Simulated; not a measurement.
# TiGe2Se3: the cost of one run

Computed with an electronic-structure code (DFT PBE, scalar-relativistic, plane waves, PAW, unless a step's input says otherwise).

## Step 1: Starting point

The structure is hexagonal, space group P-6m2 (No. 187). The conventional cell has a = 4.473 Å, b = 4.473 Å, c = 8.786 Å, α = 90.00°, β = 90.00°, γ = 120.00°. Ti (site symmetry -6m2) is surrounded by 3 Se at 2.58 Å. Around Ge (site symmetry 3m) lie 9 Se at 3.38 to 3.40 Å and 3 Ti at 3.38 Å. Se (site symmetry -6m2) is surrounded by 3 Se at 2.58 Å and 6 Ge at 3.40 Å. Se (site symmetry -6m2) is surrounded by 3 Ti at 2.58 Å and 6 Ge at 3.38 Å.

Structure file:

```cif
data_structure
_symmetry_space_group_name_H-M 'P-6m2'
_symmetry_Int_Tables_number 187
_cell_length_a 4.4726
_cell_length_b 4.4726
_cell_length_c 8.7855
_cell_angle_alpha 90.000
_cell_angle_beta 90.000
_cell_angle_gamma 120.000
_cell_volume 152.20
loop_
_atom_site_label
_atom_site_type_symbol
_atom_site_symmetry_multiplicity
_atom_site_Wyckoff_symbol
_atom_site_fract_x
_atom_site_fract_y
_atom_site_fract_z
_atom_site_occupancy
Ti1 Ti 1 e 0.66667 0.33333 0.00000 1
Ge1 Ge 2 h 0.33333 0.66667 0.24781 1
Se1 Se 1 f 0.66667 0.33333 0.50000 1
Se2 Se 1 a 0.00000 0.00000 0.00000 1
Se3 Se 1 b 0.00000 0.00000 0.50000 1
```

Recipe of the guess: species swapped into a database cell of Gd2CoNi3 (P-6m2, No. 187), with Ge on the Gd sites, Ti on the Co sites and Se on the Ni sites. The dimensions are guesses.

## Step 2: The guess as it stands, on a coarse mesh

The input, input.yaml:

```yaml
crystal:
  lattice:
    - [4.47257993, 0.0, 0.0]
    - [-2.23628996, 3.87336784, 0.0]
    - [0.0, 0.0, 8.78553545]
  atoms:
    - { symbol: Ti, position: [0.66666667, 0.33333333, 0.0], spin: 1.0 }
    - { symbol: Ge, position: [0.33333333, 0.66666667, 0.247815] }
    - { symbol: Ge, position: [0.33333333, 0.66666667, 0.752185] }
    - { symbol: Se, position: [0.66666667, 0.33333333, 0.5] }
    - { symbol: Se, position: [0.0, 0.0, 0.0] }
    - { symbol: Se, position: [0.0, 0.0, 0.5] }
basis:
  ecutwfc: 420
kpoints:
  mp_grid: { grid: [6, 6, 2] }
hamiltonian:
  xc: pbe
scf:
  occupations: { method: gaussian, width: 0.1 }
  lower_state_search: "off"
output:
  forces: true
  stress: true
  eigenvalues: true
  populations: true
magnetization:
  spin_polarized: true
```

Run with:

```console
$ dft run input.yaml --threads 1 --pin off --max-ram 2560MiB --backend cpu --events-out ev --progress --plain --runs-dir out
```

Q: Estimate wall time and peak memory on 1 thread of Arm Neoverse V2, shared host.

About 54 s, with a peak of 0.48 GiB.
